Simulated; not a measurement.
# Li2Se (Fm-3m): how far a G0W0 gap depends on its settings, part 2 of 2

unnamed code, plane waves. The steps go on from the part before.

## 4. From HSE06, 60 empty bands, 80 eV

input.yaml

```yaml
crystal:
  lattice:
    - [0.0, 2.9935210596, 2.9935210596]
    - [2.9935210596, 0.0, 2.9935210596]
    - [2.9935210596, 2.9935210596, 0.0]
  atoms:
    - { symbol: Se, position: [0.0, 0.0, 0.0] }
    - { symbol: Li, position: [0.25, 0.25, 0.25] }
    - { symbol: Li, position: [0.75, 0.75, 0.75] }
kpoints:
  mp_grid: { grid: [4, 4, 4] }
hamiltonian:
  xc: hse06
scf:
  occupations: { method: fixed }
gw:
  n_empty_bands: 60
  ecut_chi: 80
  qp_bands: [v1, c1]
  qp_kpoints: band_edges
  screening: { model: contour_deformation }
```

Launch:

```console
> dft run input.yaml --threads 4 --pin off --max-ram 3686MiB --backend cpu --events-out ev --progress --plain --runs-dir out
```

The log of the run:

```text
Warning: RAYON_NUM_THREADS=4 ignored (pool sized by the plan → 4); use --threads N
Engine: dft, x86_64-unknown-linux-gnu
Pseudopotentials: kind: paw
Pseudopotential: Se, paw, valence charge 16, recommended cutoff 420 eV (normal), Se.paw
Pseudopotential: Li, paw, valence charge 3, recommended cutoff 420 eV (normal), Li.paw
Functional definition: HSE06
  parameter a = 0.25
  parameter omega = 0.11/bohr
  exchange = pbe_x - a*pbe_x_sr(omega) + a*exact_x_sr(omega)
  correlation = pbe_c
davidson cushion auto → on  (no smearing: the cushion is to keep the highest requested band from converging to the state above it; pin scf.eigensolver.cushion to override)
Crystal: 3 atoms, lattice volume = 53.651 Å³
Basis set: ecut = 420 eV, 1067 PW (Γ)
Bands: 15, of which v1, the nominal top of the filled ones, is band 11 counted from 1 (10 counted from 0)
Symmetry: 48 space group operations
Space group: Fm-3m (ITA 225), of the structure as read, at distance tolerance 3.8e-5 Å
k-points: 8 of 64
Non-local potential: Se, projectors of the file, l = 0: 2, l = 1: 2, l = 2: 3, l = 3: 1
Non-local potential: Li, projectors of the file, l = 0: 3, l = 1: 2, l = 2: 1
PAW form: soft (Blöchl's): semilocal exchange-correlation on the pseudo side does not see the compensation charge
PAW frozen core: Se, regenerated for the run's functional, and the local potential with it (the file was generated under x = pbe(κ = 0.804, μ = 0.2195149727645171), c = pbe(β = 0.06672455060314922))
PAW one-centre angular grid: Se, 590 points (default); XC on 64 Gauss nodes
PAW one-centre angular grid: Li, 110 points (default); XC on 96 Gauss nodes
Initial density: superposition of atomic densities (neutral atoms: chi_scale 0, normalization atom), corrected by the library's trained network
Initial wavefunctions: pseudopotential atomic-orbital guess
Functional: x = pbe(κ = 0.804, μ = 0.2195149727645171), c = pbe(β = 0.06672455060314922), warm-up for x = pbe(κ = 0.804, μ = 0.2195149727645171) + 0.25 (exact − pbe) at short range (hse, ω = 0.20786987370883472 Å⁻¹), c = pbe(β = 0.06672455060314922); HSE06 as pw.x's `hse` composes it (authors' and Libxc's form: `xc: wpbeh`)
SCF iter   1: F=—  HF=-5882.253717 eV  |F-HF|=—  |Δ(HF+E_count)|=         —  Δρ=2.62e-4  dr2=1.86e-5  ethr=1.77e-3  ⟨swp⟩=2.2  Hψ=825  notcnv=0
preconditioner: auto → none  [insulator: Δε(μ)=2.973 eV  Ē_g=10.406 eV  n_scr=14 (ndim 8)  ℏωp=14.3 eV  f_vac=0.048]
SCF iter   2: F=-5882.253691 eV  HF=-5882.253682 eV  |F-HF|=9.02e-6  |Δ(HF+E_count)|=   3.58e-5  Δρ=1.31e-4  dr2=5.87e-6  ethr=8.45e-8  ⟨swp⟩=5.5  Hψ=478  notcnv=0  defer=6
SCF 1 stopped early in 2 iterations: F = -5882.253691 eV  dr2 = 5.87e-6
Initial density: handed on by an earlier stage of this run
Initial wavefunctions: those handed on with the density
Functional: x = pbe(κ = 0.804, μ = 0.2195149727645171) + 0.25 (exact − pbe) at short range (hse, ω = 0.20786987370883472 Å⁻¹), c = pbe(β = 0.06672455060314922); HSE06 as pw.x's `hse` composes it (authors' and Libxc's form: `xc: wpbeh`)
Exchange kernel: α = 0.2500, screened, ω = 0.2079 Å⁻¹, Wigner–Seitz truncation, v(0) = 1033.7811 eV·Å³, q-mesh 4×4×4, nearest image of the exchange supercell L = 16.93 Å, pair-density grid 15×15×15, without the augmentation charges, whose exchange is taken in its separable form by FFT convolution over the k-point mesh (sized by the pseudopotential files, 24×24×24 at the most), smooth part of the exact exchange by density-matrix convolution
Frozen-core exchange: fock
SCF iter   1: F=—  HF=-5884.126612 eV  |F-HF|=—  |Δ(HF+E_count)|=         —  Δρ=2.41e-3  dr2=2.54e-3  ethr=2.67e-7  ⟨swp⟩=6.9  Hψ=638  notcnv=0
preconditioner: auto → none  [insulator: Δε(μ)=3.812 eV  Ē_g=11.802 eV  n_scr=14 (ndim 8)  ℏωp=14.3 eV  f_vac=0.048]
SCF iter   2: F=—  HF=-5884.122016 eV  |F-HF|=—  |Δ(HF+E_count)|=   4.60e-3  Δρ=1.51e-3  dr2=6.97e-4  ethr=2.67e-7  ⟨swp⟩=4.1  Hψ=504  notcnv=0
SCF iter   3: F=—  HF=-5884.121922 eV  |F-HF|=—  |Δ(HF+E_count)|=   9.38e-5  Δρ=5.49e-4  dr2=2.39e-4  ethr=2.67e-7  ⟨swp⟩=3.0  Hψ=352  notcnv=0
SCF iter   4: F=—  HF=-5884.124839 eV  |F-HF|=—  |Δ(HF+E_count)|=   2.92e-3  Δρ=3.12e-4  dr2=2.76e-5  ethr=2.67e-7  ⟨swp⟩=4.0  Hψ=471  notcnv=0
iter 5 solved again at ethr=2.42e-9 eV; its pass at ethr=1.20e-7 eV (dr2=5.32e-7 eV) is discarded
SCF iter   5: F=-5884.124828 eV  HF=-5884.124827 eV  |F-HF|=1.32e-7  |Δ(HF+E_count)|=   1.14e-5  Δρ=3.52e-5  dr2=1.69e-6  ethr=2.42e-9  ⟨swp⟩=3.0  Hψ=636  notcnv=0
SCF 2 stopped early in 5 iterations: F = -5884.124828 eV  dr2 = 1.69e-6
hybrid outer 1: dexx = +3.259e-3 eV, tail = 4.58e-5 eV
Exchange kernel: α = 0.2500, screened, ω = 0.2079 Å⁻¹, Wigner–Seitz truncation, v(0) = 1033.7811 eV·Å³, q-mesh 4×4×4, nearest image of the exchange supercell L = 16.93 Å, pair-density grid 15×15×15, without the augmentation charges, whose exchange is taken in its separable form by FFT convolution over the k-point mesh (sized by the pseudopotential files, 24×24×24 at the most), smooth part of the exact exchange by density-matrix convolution
Frozen-core exchange: fock
SCF iter   1: F=—  HF=-5884.124993 eV  |F-HF|=—  |Δ(HF+E_count)|=         —  Δρ=3.54e-5  dr2=3.38e-7  ethr=1.04e-6  ⟨swp⟩=2.0  Hψ=272  notcnv=0
preconditioner: auto → none  [insulator: Δε(μ)=3.817 eV  Ē_g=11.792 eV  n_scr=14 (ndim 8)  ℏωp=14.3 eV  f_vac=0.054]
iter 2 solved again at ethr=1.20e-10 eV; its pass at ethr=1.36e-9 eV (dr2=2.64e-8 eV) is discarded
SCF iter   2: F=-5884.124994 eV  HF=-5884.124994 eV  |F-HF|=5.73e-9  |Δ(HF+E_count)|=   5.06e-7  Δρ=1.24e-5  dr2=6.55e-8  ethr=1.20e-10  ⟨swp⟩=2.0  Hψ=748  notcnv=0
SCF 3 converged in 2 iterations: F = -5884.124994 eV  dr2 = 6.55e-8
hybrid outer 2: dexx = +4.796e-7 eV, tail = 2.11e-7 eV, Δε = 2.05e-3 eV (about 2.71e-4 eV left of the loop's levels)
NSCF: frozen V_eff on 8 k-points
Exchange-term sweep: 0 of 8 (spin, k) points
Exchange-term sweep: 1 of 8 (spin, k) points
Exchange-term sweep: 2 of 8 (spin, k) points
Exchange-term sweep: 3 of 8 (spin, k) points
Exchange-term sweep: 4 of 8 (spin, k) points
Exchange-term sweep: 5 of 8 (spin, k) points
Exchange-term sweep: 6 of 8 (spin, k) points
Exchange-term sweep: 7 of 8 (spin, k) points
Exchange-term sweep: 8 of 8 (spin, k) points
G₀W₀ screening: q 1/8
G₀W₀ screening: q 2/8 (q-point 5)
G₀W₀ screening: q 3/8 (q-point 6)
G₀W₀ screening: q 4/8 (q-point 2)
G₀W₀ screening: q 5/8 (q-point 4)
G₀W₀ screening: q 6/8 (q-point 8)
G₀W₀ screening: q 7/8 (q-point 3)
G₀W₀ screening: q 8/8 (q-point 7)
G₀W₀ self-energy: k 1/5
G₀W₀ self-energy: k 2/5
G₀W₀ self-energy: k 3/5
G₀W₀ self-energy: k 4/5
G₀W₀ self-energy: k 5/5
NSCF: frozen V_eff on 1 k-points
hybrid SCF converged: 2 outer / 7 inner (+2 warm-up), last move |dexx| = 4.80e-7 eV, tail = 2.11e-7 eV
Stability not checked: this state was not tested for a lower state beside it, because the functional holds exact exchange (a hybrid, or Hartree-Fock), whose exchange loop this test does not read (fock_operator; see scf.lower_state_search)
Free energy (F): -5884.124994 eV
Frozen-core exchange: fock
Harris-Foulkes:  -5884.124994 eV  (|F-HF|=5.73e-9)
Internal energy: -5884.124994 eV  (E = F + TS)
E sigma→0 (E₀):  -5884.124994 eV
Fermi energy:    2.843941 eV
--- Per-component energies (eV) ---
  E_band       = -653.233796
  E_kinetic    = 163.848632
  E_local      = -3012.144946  (includes V_loc(G=0)·N_el)
  E_nonlocal   = -663.507990
  E_hartree    = 1428.381253
  E_xc         = -102.718957
  E_vxc        = -102.927711  (∫ρ·V_xc dr)
  E_exx        = -91.319558  (= α·E_x^exact, valence–valence)
  E_paw        = -1886.113874  (= ΣΔE_a)
  E_vpaw       = 287.375359  (= ΣTr[D̂ρ^β])
  E_aug_tail   = -0.000424  (compensation charges beyond the density's cutoff)
  E_ewald      = -1719.478151
  E_core_change = -1.070980  (= ΣΔE_core)
  E_smearing   = -0.000000  (= −TS)
  E_closure    = 0.000000  (closes the sum)
  Σ components = -5884.124994   (vs F -5884.124994, Δ=0.00e0)
--- Band table (eV; the first three rows and the last of 8) ---
  k-point 0: bands = ["-46.3144", "-46.3144", "-46.3144", "-46.3108", "-46.3108", "-44.9071", "-44.8812", "-9.6229", "2.8439", "2.8439", "2.8439", "7.2313", "9.5074"]
  k-point 1: bands = ["-46.3148", "-46.3144", "-46.3144", "-46.3108", "-46.3108", "-44.9030", "-44.8843", "-9.4185", "0.9415", "2.5313", "2.5313", "8.4136", "10.0707"]
  k-point 2: bands = ["-46.3151", "-46.3144", "-46.3144", "-46.3107", "-46.3107", "-44.8937", "-44.8925", "-9.1878", "-0.3546", "2.2710", "2.2710", "9.0207", "9.8287"]
  k-point 7: bands = ["-46.3148", "-46.3148", "-46.3143", "-46.3107", "-46.3107", "-44.8928", "-44.8928", "-9.0472", "0.7489", "0.7489", "0.9582", "8.9147", "10.3783"]
  guard bands above this table: 2 of the run's 15 bands. The solve was not asked for them (output.publish_guard_bands: true or output.eigenvalues: true publishes all)
--- G₀W₀: contour deformation, 6 samples at zero and on the imaginary axis and 2 off it, 64 q-points, 60 empty bands' worth ---
  eigenvalues of the whole cell's RPA ε∞ on this k-mesh (on a slab, of 1 + 4πα/V) = 3.5987, 3.5987, 3.5987; static W/v taken at q = 0 is 0.277879
  bands read: the sum over 71 bands ends inside a degenerate multiplet in 2 slots, whose members it reads at an even weight; the widest, k=3: bands 71 to 72 (counted from 1) at 1/2 each
  gw.qp_kpoints: band_edges: 5 of 8 stored k-points solved, in 1 pass; an edge of the gap read off the rows below is read off those points alone
    valence top: of the k-points left out ik 5 came nearest to being solved in a further pass, in band 11 (counted from 1, as in the quasiparticle table): it holds the edge there only if its correction is more favourable than any solved in that band by at least 0.608 eV; those differ by 0.107 eV
    conduction bottom: of the k-points left out ik 4 came nearest to being solved in a further pass, in band 12 (counted from 1, as in the quasiparticle table): it holds the edge there only if its correction is more favourable than any solved in that band by at least 1.529 eV; those differ by 0.190 eV
    ik  band        ε_KS         Σx   Σc(E_QP)       V_xc       Z   E_QP_lin       E_QP  E_QP is
     0    11      2.8439   -17.2734     1.7952   -15.0246  0.8068     2.3884     2.3904  root
     0    12      7.2313    -5.6456    -3.2950    -9.3843  0.8311     7.6769     7.6751  root
     1    11      2.5313   -16.9797     1.8363   -14.6674  0.8049     2.0531     2.0554  root
     1    12      8.4136    -5.4544    -3.4179    -9.3620  0.8264     8.9059     8.9035  root
     2    11      2.2710   -16.8362     1.8932   -14.4478  0.8028     1.7732     1.7757  root
     2    12      9.0207    -5.3553    -3.5018    -9.3734  0.8250     9.5398     9.5371  root
     3    11      1.9461   -16.4038     1.9203   -13.9637  0.8011     1.4234     1.4263  root
     3    12      8.0382    -4.6241    -3.2987    -8.3280  0.8290     8.4449     8.4433  root
     6    11      1.2762   -16.0836     2.0756   -13.4473  0.7949     0.7117     0.7155  root
     6    12      6.6613    -3.7365    -3.0642    -7.1275  0.8368     6.9889     6.9880  root
```

It took 33 s on 4 threads of an x86-64 CPU, shared host; peak memory 0.75 GiB.

On its 4×4×4 mesh the gap goes from 3.82 eV (HSE06) to 4.60 eV, a shift of +0.78 eV, with 60 empty bands and a screening cutoff of 80 eV. The renormalisation factors Z of the two edge bands lie between 0.79 and 0.84.

## 5. From PBE, 100000 empty bands, 80 eV

Changes to input.yaml since step 4:

```diff
@@ -12,3 +12,3 @@
 hamiltonian:
-  xc: hse06
+  xc: pbe
 scf:
@@ -16,3 +16,3 @@
 gw:
-  n_empty_bands: 60
+  n_empty_bands: 100000
   ecut_chi: 80
```

Launch:

```console
> dft run input.yaml --threads 4 --pin off --max-ram 3686MiB --backend cpu --events-out ev --progress --plain --runs-dir out
```

The log of the run:

```text
Error: inconsistent input (gw.n_empty_bands, basis.ecutwfc): the count of 100011 bands up to the last of gw.n_empty_bands exceeds the smallest per-k basis n_pw = 1022 of the GW NSCF pass (the SCF k-mesh) (at k = [0.000000, 0.250000, 0.250000] in reciprocal lattice vectors) — raise basis.ecutwfc, or ask for fewer bands where the run can do with them
```

It took 0.15 s on 4 threads, shared host; peak memory 0.08 GiB.

The program stopped this run and gives no value; its message says why. The input asks for more bands than the basis holds.

## 6. Results

This closing draws on all 2 parts.

| start | potentials | frequencies | empty bands | cutoff (eV) | mesh | Kohn-Sham gap (eV) | G0W0 gap (eV) |
| --- | --- | --- | --- | --- | --- | --- | --- |
| PBE | PAW | pole | 60 | 80 | 4×4×4 | 2.97 | 4.17 |
| HSE06 | PAW | full | 60 | 80 | 4×4×4 | 3.82 | 4.60 |

Gaps are those on each run's own mesh. Runs that failed or were set aside have no row.

Over the runs in the table the G0W0 gap on the mesh spans 4.17 to 4.60 eV, and the shift from the starting levels +0.78 to +1.20 eV; where more than one setting differs between two runs, no single one explains their difference. The G0W0 figures hold for the stated bands, cutoff and mesh and aren't extrapolated.
